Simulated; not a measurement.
# SiSe3: which structure is lowest

2 trial structures of SiSe3 are relaxed, then compared.

Method: DFT PBE, scalar-relativistic, plane waves, PAW.

### Step 1. The starting structure

It takes space group Pm-3m (No. 221, cubic). The conventional cell has a = 4.500 Å, b = 4.500 Å, c = 4.500 Å, α = 90.00°, β = 90.00°, γ = 90.00°. Si (site symmetry m-3m) has 12 Se at 3.18 Å as nearest neighbours. Around Se (site symmetry 4/mmm) lie 4 Si at 3.18 Å and 8 Se at 3.18 Å.

As a file:

```
Si Se
1.0
     4.50046    0.00000    0.00000
     0.00000    4.50046    0.00000
     0.00000    0.00000    4.50046
Si Se
1 3
Cartesian
  0.0000 0.0000 0.0000
  0.0000 2.2502 2.2502
  2.2502 0.0000 2.2502
  2.2502 2.2502 0.0000
```

This is candidate A: Cu3Au (L1_2) type (Pm-3m, No. 221).

### Step 2. A first look at the start (candidate A)

Contents of input.yaml:

```yaml
crystal:
  lattice:
    - [4.5004589183, 0.0, 0.0]
    - [0.0, 4.5004589183, 0.0]
    - [0.0, 0.0, 4.5004589183]
  atoms:
    - { symbol: Si, position: [0.0, 0.0, 0.0] }
    - { symbol: Se, position: [0.0, 0.5, 0.5] }
    - { symbol: Se, position: [0.5, 0.0, 0.5] }
    - { symbol: Se, position: [0.5, 0.5, 0.0] }
basis:
  ecutwfc: 420
kpoints:
  mp_grid: { grid: [4, 4, 4] }
hamiltonian:
  xc: pbe
scf:
  occupations: { method: gaussian, width: 0.1 }
  lower_state_search: "off"
output:
  forces: true
  stress: true
  eigenvalues: true
```

Standard output, shortened:

```text
Warning: RAYON_NUM_THREADS=1 ignored (pool sized by the plan → 1); use --threads N
[...]
Pseudopotentials: kind: paw
Pseudopotential: Si, paw, valence charge 4, recommended cutoff 420 eV (normal), Si.paw
Pseudopotential: Se, paw, valence charge 16, recommended cutoff 420 eV (normal), Se.paw
Functional definition: PBE
[...]
Crystal: 4 atoms, lattice volume = 91.153 Å³
Basis set: ecut = 420 eV, 1791 PW (Γ), exchange–correlation on 64×64×64 points (8 copies of the dense FFT grid, shifted against one another)
Bands: 32, of which v1, the nominal top of the filled ones, is band 26 counted from 1 (25 counted from 0)
Symmetry: 48 space group operations
Space group: Pm-3m (ITA 221), of the structure as read, at distance tolerance 4.5e-5 Å
[...]
SCF converged after 7 iterations
Free energy (F): -17039.929077 eV
[...]
E sigma→0 (E₀):  -17039.917847 eV
Entropy (-TS):   -0.022459 eV (-5.615 meV/atom)
Fermi energy:    8.439433 eV
[...]
--- Forces (eV/Å), atoms counted from 1 ---
  atom   1  Si     0.00000000    -0.00000000     0.00000000
  atom   2  Se     0.00000000    -0.00000000    -0.00000000
  atom   3  Se     0.00000000    -0.00000000    -0.00000000
  atom   4  Se     0.00000000    -0.00000000     0.00000000
[...]
--- Stress (GPa, compression-positive) ---
       -5.630536       0.000000       0.000000
        0.000000      -5.630536       0.000000
        0.000000       0.000000      -5.630536
  P = ⅓ Tr σ = -5.6305 GPa (-56.305 kbar)
--- Band table (eV; the first three rows and the last of 10) ---
[...]
```

Run time: 1.3 s. Hardware: 1 thread of an x86-64 CPU, shared host; peak memory 0.47 GiB.

Read-out: pressure -5.6 GPa, largest force 0.00 eV/Å, gap on this mesh none (metal). With stress or forces this large, a rough relaxation on a coarse mesh goes ahead of the careful one.

### Step 3. Rough relaxation on the coarse mesh (candidate A)

input.yaml, as its differences from that of step 2:

```diff
@@ -23 +23,6 @@
   eigenvalues: true
+relax:
+  adjacent_minimum: "off"
+  f_tol: 0.04
+  max_steps: 70
+  cell: { stress_tol: 0.4 }
```

Standard output:

```text
Warning: RAYON_NUM_THREADS=1 ignored (pool sized by the plan → 1); use --threads N
Engine: dft, x86_64-unknown-linux-gnu
[... 4 set-up lines as earlier in the session ...]
  parameter kappa = 0.804
  parameter beta = 0.06672455060314922
  exchange = pbe_x(kappa = kappa, mu = beta*pi^2/3)
  correlation = pbe_c(beta = beta)
Crystal: 4 atoms, lattice volume = 91.153 Å³
Basis set: ecut = 420 eV, 1791 PW (Γ), exchange–correlation on 64×64×64 points (8 copies of the dense FFT grid, shifted against one another)
Bands: 32, of which v1, the nominal top of the filled ones, is band 26 counted from 1 (25 counted from 0)
[... 2 set-up lines as earlier in the session ...]
k-points: 10 of 64
Non-local potential: Si, projectors of the file, l = 0: 2, l = 1: 2, l = 2: 2
Non-local potential: Se, projectors of the file, l = 0: 2, l = 1: 2, l = 2: 3, l = 3: 1
PAW form: soft (Blöchl's): semilocal exchange-correlation on the pseudo side does not see the compensation charge
PAW one-centre angular grid: Si, 110 points (default); XC on 64 Gauss nodes
PAW one-centre angular grid: Se, 590 points (default); XC on 64 Gauss nodes
Initial density: superposition of atomic densities (neutral atoms: chi_scale 0, normalization atom), corrected by the library's trained network
Initial wavefunctions: pseudopotential atomic-orbital guess
Functional: x = pbe(κ = 0.804, μ = 0.2195149727645171), c = pbe(β = 0.06672455060314922)
SCF iter   1: F=—  HF=-17039.932874 eV  |F-HF|=—  |Δ(HF+E_count)|=         —  Δρ=4.16e-3  dr2=2.35e-2  ethr=1.77e-3  ⟨swp⟩=6.6  Hψ=1294  notcnv=0
preconditioner: auto → Kerker (q_TF=auto, 2.485 Å⁻¹)  [metal: Δε(μ)=0.078 eV  Ē_g=8.390 eV  σ=0.100 eV  W_gap=0.42  n_scr=26 (ndim 8)  ℏωp=18.2 eV  f_vac=0.000  D(μ)=4.28/eV (n_scr^D=32)]
SCF iter   2: F=—  HF=-17039.929354 eV  |F-HF|=—  |Δ(HF+E_count)|=   3.52e-3  Δρ=1.90e-3  dr2=3.73e-3  ethr=4.51e-5  ⟨swp⟩=1.0  Hψ=400  notcnv=0
SCF iter   3: F=—  HF=-17039.929093 eV  |F-HF|=—  |Δ(HF+E_count)|=   2.61e-4  Δρ=5.17e-4  dr2=2.53e-4  ethr=7.18e-6  ⟨swp⟩=2.7  Hψ=586  notcnv=0
SCF iter   4: F=—  HF=-17039.929070 eV  |F-HF|=—  |Δ(HF+E_count)|=   2.32e-5  Δρ=2.39e-4  dr2=3.64e-5  ethr=4.86e-7  ⟨swp⟩=2.0  Hψ=559  notcnv=0
SCF iter   5: F=—  HF=-17039.929076 eV  |F-HF|=—  |Δ(HF+E_count)|=   5.42e-6  Δρ=5.23e-5  dr2=2.61e-6  ethr=7.01e-8  ⟨swp⟩=2.0  Hψ=407  notcnv=0
SCF iter   6: F=—  HF=-17039.929077 eV  |F-HF|=—  |Δ(HF+E_count)|=   1.01e-6  Δρ=1.07e-5  dr2=1.26e-7  ethr=5.02e-9  ⟨swp⟩=2.0  Hψ=572  notcnv=0
SCF iter   7: F=-17039.929077 eV  HF=-17039.929077 eV  |F-HF|=3.64e-9  |Δ(HF+E_count)|=   4.45e-8  Δρ=3.33e-6  dr2=1.19e-8  ethr=1.92e-10  ⟨swp⟩=7.2  Hψ=1460  notcnv=0
SCF 1 converged in 7 iterations: F = -17039.929077 eV  dr2 = 1.19e-8
relax step   1: F+E_penalty+E_count = -17039.92907652 eV  Δ(F+E_penalty+E_count) = +0.000e0 eV  max|allowed force component| = 4.240e-30 eV/Å  Δτ_max = 0.0000 Å  P = -5.631 GPa  Ω = 91.153 Å³  (7 SCF iters, dr2 threshold 1.00e-7 eV, accepted)
Crystal: 4 atoms, lattice volume = 79.281 Å³
Basis set: ecut = 420 eV, 1551 PW (Γ), exchange–correlation on 64×64×64 points (8 copies of the dense FFT grid, shifted against one another)
Initial density: handed on by an earlier stage of this run
Initial wavefunctions: those handed on with the density
iter 1 solved again at ethr=2.11e-4 eV; its pass at ethr=3.10e-3 eV (dr2=1.10e-1 eV) is discarded
SCF iter   1: F=—  HF=-17040.141878 eV  |F-HF|=—  |Δ(HF+E_count)|=         —  Δρ=6.67e-3  dr2=1.10e-1  ethr=2.11e-4  ⟨swp⟩=1.0  Hψ=1554  notcnv=0
preconditioner: auto → Kerker (q_TF=auto, 2.543 Å⁻¹)  [metal: Δε(μ)=0.107 eV  Ē_g=9.046 eV  σ=0.100 eV  W_gap=0.47  n_scr=26 (ndim 8)  ℏωp=19.6 eV  f_vac=0.000  D(μ)=5.15/eV (n_scr^D=56)]
SCF iter   2: F=—  HF=-17040.130814 eV  |F-HF|=—  |Δ(HF+E_count)|=   1.11e-2  Δρ=4.51e-3  dr2=5.31e-2  ethr=2.11e-4  ⟨swp⟩=1.0  Hψ=320  notcnv=0
SCF iter   3: F=—  HF=-17040.119349 eV  |F-HF|=—  |Δ(HF+E_count)|=   1.15e-2  Δρ=1.06e-3  dr2=2.99e-3  ethr=1.02e-4  ⟨swp⟩=2.0  Hψ=418  notcnv=0
SCF iter   4: F=—  HF=-17040.118658 eV  |F-HF|=—  |Δ(HF+E_count)|=   6.91e-4  Δρ=1.54e-4  dr2=1.27e-5  ethr=5.74e-6  ⟨swp⟩=2.0  Hψ=395  notcnv=0
SCF iter   5: F=—  HF=-17040.118707 eV  |F-HF|=—  |Δ(HF+E_count)|=   4.85e-5  Δρ=4.39e-5  dr2=2.00e-6  ethr=2.43e-8  ⟨swp⟩=2.0  Hψ=432  notcnv=0
SCF iter   6: F=-17040.118707 eV  HF=-17040.118707 eV  |F-HF|=1.68e-7  |Δ(HF+E_count)|=   5.15e-7  Δρ=1.14e-5  dr2=1.47e-7  ethr=7.69e-10  ⟨swp⟩=6.4  Hψ=1386  notcnv=0
SCF 2 converged in 6 iterations: F = -17040.118707 eV  dr2 = 1.47e-7
relax step   2: F+E_penalty+E_count = -17040.11870700 eV  Δ(F+E_penalty+E_count) = -1.896e-1 eV  max|allowed force component| = 1.972e-30 eV/Å  Δτ_max = 0.0000 Å  P = +1.427 GPa  Ω = 79.281 Å³  energy of the carried Pulay correction = +8.208e-4 eV  (6 SCF iters, dr2 threshold 4.00e-7 eV, accepted)
Crystal: 4 atoms, lattice volume = 81.425 Å³
Basis set: ecut = 420 eV, 1575 PW (Γ), exchange–correlation on 64×64×64 points (8 copies of the dense FFT grid, shifted against one another)
iter 1 solved again at ethr=3.93e-6 eV; its pass at ethr=3.10e-3 eV (dr2=2.04e-3 eV) is discarded
SCF iter   1: F=—  HF=-17040.126922 eV  |F-HF|=—  |Δ(HF+E_count)|=         —  Δρ=9.29e-4  dr2=2.05e-3  ethr=3.93e-6  ⟨swp⟩=1.3  Hψ=1498  notcnv=0
preconditioner: auto → Kerker (q_TF=auto, 2.532 Å⁻¹)  [metal: Δε(μ)=0.088 eV  Ē_g=8.945 eV  σ=0.100 eV  W_gap=0.42  n_scr=26 (ndim 8)  ℏωp=19.3 eV  f_vac=0.000  D(μ)=4.24/eV (n_scr^D=32)]
SCF iter   2: F=—  HF=-17040.126562 eV  |F-HF|=—  |Δ(HF+E_count)|=   3.60e-4  Δρ=5.38e-4  dr2=7.62e-4  ethr=3.93e-6  ⟨swp⟩=1.0  Hψ=320  notcnv=0
SCF iter   3: F=—  HF=-17040.126366 eV  |F-HF|=—  |Δ(HF+E_count)|=   1.96e-4  Δρ=1.16e-4  dr2=2.06e-5  ethr=1.47e-6  ⟨swp⟩=2.0  Hψ=391  notcnv=0
SCF iter   4: F=—  HF=-17040.126398 eV  |F-HF|=—  |Δ(HF+E_count)|=   3.22e-5  Δρ=3.47e-5  dr2=1.51e-6  ethr=3.96e-8  ⟨swp⟩=2.8  Hψ=608  notcnv=0
SCF iter   5: F=-17040.126397 eV  HF=-17040.126397 eV  |F-HF|=2.70e-8  |Δ(HF+E_count)|=   8.39e-7  Δρ=1.91e-5  dr2=3.57e-7  ethr=7.69e-10  ⟨swp⟩=6.3  Hψ=1477  notcnv=0
SCF 3 converged in 5 iterations: F = -17040.126397 eV  dr2 = 3.57e-7
relax step   3: F+E_penalty+E_count = -17040.12639737 eV  Δ(F+E_penalty+E_count) = -7.690e-3 eV  max|allowed force component| = 5.703e-30 eV/Å  Δτ_max = 0.0000 Å  P = -0.239 GPa  Ω = 81.425 Å³  energy of the carried Pulay correction = +6.641e-4 eV  (5 SCF iters, dr2 threshold 4.00e-7 eV, accepted)
Basis set: ecut = 420 eV, 1575 PW (Γ), exchange–correlation on 60×60×60 points (8 copies of the dense FFT grid, shifted against one another)
Initial wavefunctions: pseudopotential atomic-orbital guess (no wavefunctions were taken with the density)
iter 1 solved again at ethr=5.22e-8 eV; its pass at ethr=3.10e-3 eV (dr2=2.71e-5 eV) is discarded
SCF iter   1: F=—  HF=-17040.125854 eV  |F-HF|=—  |Δ(HF+E_count)|=         —  Δρ=4.70e-5  dr2=5.80e-7  ethr=5.22e-8  ⟨swp⟩=3.0  Hψ=2058  notcnv=0
preconditioner: auto → Kerker (q_TF=auto, 2.532 Å⁻¹)  [metal: Δε(μ)=0.090 eV  Ē_g=8.935 eV  σ=0.100 eV  W_gap=0.42  n_scr=26 (ndim 8)  ℏωp=19.3 eV  f_vac=0.000  D(μ)=4.20/eV (n_scr^D=32)]
SCF iter   2: F=—  HF=-17040.125765 eV  |F-HF|=—  |Δ(HF+E_count)|=   8.89e-5  Δρ=3.00e-5  dr2=4.18e-7  ethr=1.12e-9  ⟨swp⟩=2.0  Hψ=576  notcnv=0
SCF iter   3: F=—  HF=-17040.125766 eV  |F-HF|=—  |Δ(HF+E_count)|=   3.39e-7  Δρ=1.43e-5  dr2=1.42e-7  ethr=8.04e-10  ⟨swp⟩=1.0  Hψ=320  notcnv=0
SCF iter   4: F=—  HF=-17040.125766 eV  |F-HF|=—  |Δ(HF+E_count)|=   3.91e-8  Δρ=2.98e-6  dr2=1.26e-8  ethr=2.73e-10  ⟨swp⟩=2.0  Hψ=421  notcnv=0
SCF iter   5: F=-17040.125766 eV  HF=-17040.125766 eV  |F-HF|=2.58e-10  |Δ(HF+E_count)|=   2.18e-9  Δρ=7.34e-7  dr2=5.98e-10  ethr=4.92e-12  ⟨swp⟩=3.0  Hψ=1272  notcnv=0
SCF 4 converged in 5 iterations: F = -17040.125766 eV  dr2 = 5.98e-10
relax step   4: F+E_penalty+E_count = -17040.12576580 eV  Δ(F+E_penalty+E_count) = +6.316e-4 eV  max|allowed force component| = 3.229e-30 eV/Å  Δτ_max = 0.0000 Å  P = -0.241 GPa  Ω = 81.425 Å³  stress off target by 2.41e-1 GPa  SCF on the basis re-selected at this cell (its energy is not comparable with the rows above)  (5 SCF iters)
basis re-selected at this cell: Δ(F+E_penalty+E_count) = +6.316e-4 eV, ΔP = -0.001 GPa vs the last step (what re-selecting the basis moved, of the pressure what is left beyond the Pulay correction that the steps carried, after the strain that the cell walked since its last selection, with what the two solves' SCF thresholds leave and, on support functions, any second-order correction that the steps lacked; it is no measure of the basis error at this ecutwfc). The dense FFT grid was sized anew with the basis: this SCF ran on 30×30×30 points, the steps before it on 32×32×32, so part of this shift can come from that change (see relax.cell in the input reference). This SCF's stress stands 2.41e-1 GPa from its target on what of the cell is left free (relax.cell.stress_tol is 4.00e-1 GPa) and its largest allowed force component is 3.23e-30 eV/Å (relax.f_tol is 4.00e-2 eV/Å): within both
SCF converged after 5 iterations
Free energy (F): -17040.125766 eV
Harris-Foulkes:  -17040.125766 eV  (|F-HF|=2.58e-10)
Internal energy: -17040.104798 eV  (E = F + TS)
E sigma→0 (E₀):  -17040.115282 eV
Entropy (-TS):   -0.020968 eV (-5.242 meV/atom)
Fermi energy:    10.171524 eV
--- Per-component energies (eV) ---
  E_band       = -1058.685053
  E_kinetic    = 386.284894
  E_local      = -7007.307455  (includes V_loc(G=0)·N_el)
  E_nonlocal   = -1756.506758
  E_hartree    = 3502.917839
  E_xc         = -364.762708
  E_vxc        = -337.143094  (∫ρ·V_xc dr)
  E_paw        = -6247.786601  (= ΣΔE_a)
  E_vpaw       = 650.154907  (= ΣTr[D̂ρ^β])
  E_aug_tail   = -0.001814  (compensation charges beyond the density's cutoff)
  E_ewald      = -5552.942196
  E_smearing   = -0.020968  (= −TS)
  E_closure    = 0.000000  (closes the sum)
  Σ components = -17040.125766   (vs F -17040.125766, Δ=0.00e0)
--- Forces (eV/Å), atoms counted from 1 ---
  atom   1  Si    -0.00000000    -0.00000000    -0.00000000
  atom   2  Se     0.00000000     0.00000000     0.00000000
  atom   3  Se    -0.00000000     0.00000000     0.00000000
  atom   4  Se    -0.00000000     0.00000000     0.00000000
  max |Σ_I F_I| component: 2.86e-30 eV/Å
--- Stress (GPa, compression-positive) ---
       -0.240544       0.000000       0.000000
        0.000000      -0.240544      -0.000000
        0.000000      -0.000000      -0.240544
  P = ⅓ Tr σ = -0.2405 GPa (-2.405 kbar)
--- Band table (eV; the first three rows and the last of 10) ---
  k-point 0: bands = ["-38.2633", "-38.2561", "-38.2561", "-38.2441", "-38.2441", "-38.2441", "-38.2297", "-38.2297", "-38.2297", "-38.1774", "-38.1774", "-38.1754", "-38.1754", "-38.1754", "-38.1699", "-5.5252", "-1.5799", "-1.5799", "4.1107", "4.5004", "4.5004", "4.5004", "9.1920", "9.1920", "9.1920", "10.3745", "10.3745", "10.3745", "14.6272", "14.6272", "14.6272", "14.6280"]
  k-point 1: bands = ["-38.2624", "-38.2570", "-38.2561", "-38.2441", "-38.2420", "-38.2420", "-38.2319", "-38.2319", "-38.2297", "-38.1773", "-38.1764", "-38.1755", "-38.1755", "-38.1755", "-38.1709", "-5.1527", "-2.3866", "-1.5150", "3.2369", "4.9333", "4.9333", "6.7721", "8.2294", "8.2294", "8.3176", "9.3495", "10.2649", "10.2649", "13.0420", "13.6002", "13.6002", "15.8081"]
  k-point 2: bands = ["-38.2609", "-38.2584", "-38.2561", "-38.2440", "-38.2369", "-38.2369", "-38.2369", "-38.2369", "-38.2297", "-38.1773", "-38.1755", "-38.1755", "-38.1755", "-38.1749", "-38.1723", "-4.4111", "-3.5107", "-1.4473", "3.1381", "5.8740", "5.8740", "6.7105", "6.7105", "7.6733", "8.0560", "10.0298", "10.5438", "10.6648", "10.6648", "12.6477", "12.6477", "17.2553"]
  k-point 9: bands = ["-38.2588", "-38.2588", "-38.2588", "-38.2378", "-38.2378", "-38.2378", "-38.2360", "-38.2360", "-38.2360", "-38.1781", "-38.1744", "-38.1744", "-38.1744", "-38.1742", "-38.1742", "-2.8304", "-2.8304", "-2.8304", "3.1835", "3.2454", "3.7567", "3.7567", "3.7567", "11.7522", "11.7522", "11.7892", "11.7892", "11.7892", "14.5072", "14.5072", "14.5072", "18.1556"]
--- Relaxed structure (3 steps of the walk, 3 accepted, 1 SCFs on fresh bases) ---
  F+E_penalty+E_count = -17040.12576580 eV   max|allowed force component| = 3.229e-30 eV/Å   (the final SCF, on the basis selected at the relaxed cell)
  cell:  # Å, volume = 81.4253 Å³
    - [4.334308021322153, 4.140749380432557e-33, -5.135813185032629e-34]
    - [4.140749380432557e-33, 4.334308021322153, 0.0]
    - [-6.419766481290786e-34, 1.2839532962581572e-34, 4.334308021322153]
  atoms:
    - { symbol: Si, position: [-1.4392657060845215e-47, -4.6806023894796e-36, 5.3492598736848146e-36] }
    - { symbol: Se, position: [5.705877198600037e-35, 0.49999999999999994, 0.49999999999999994] }
    - { symbol: Se, position: [0.49999999999999994, -6.463689014037991e-36, 0.49999999999999994] }
    - { symbol: Se, position: [0.49999999999999994, 0.49999999999999994, 5.349259873688869e-36] }
```

Run time: 5.7 s. Hardware: 1 thread of an x86-64 CPU, shared host; peak memory 0.48 GiB.

Step by step:

```
step  E - E(step 1) (eV/cell)  largest force component (eV/Å)  pressure (GPa)  volume (Å³)
   1                   0.0000                          0.0000           -5.63        91.15
   2                  -0.1896                          0.0000            1.43        79.28
   3                  -0.1973                          0.0000           -0.24        81.43
   4                  -0.1967                          0.0000           -0.24        81.43
```

Step 1 is the start. Step 4 repeats the geometry before it on a plane-wave basis chosen anew for that cell, so its energy need not be comparable with the rows above.

|  | before | after | change |
| --- | --- | --- | --- |
| a (Å) | 4.500 | 4.334 | -3.7 % |
| b (Å) | 4.500 | 4.334 | -3.7 % |
| c (Å) | 4.500 | 4.334 | -3.7 % |
| volume (Å³/atom) | 22.79 | 20.36 | -10.7 % |
| shortest distance (Å) | 3.182 | 3.065 | -3.7 % |
| space group (0.01 Å) | Pm-3m | Pm-3m | same |

Forces and stress were held to the start's 48 operations: a distortion of lower symmetry was not tested.

(Continued in part 2 of 4.)
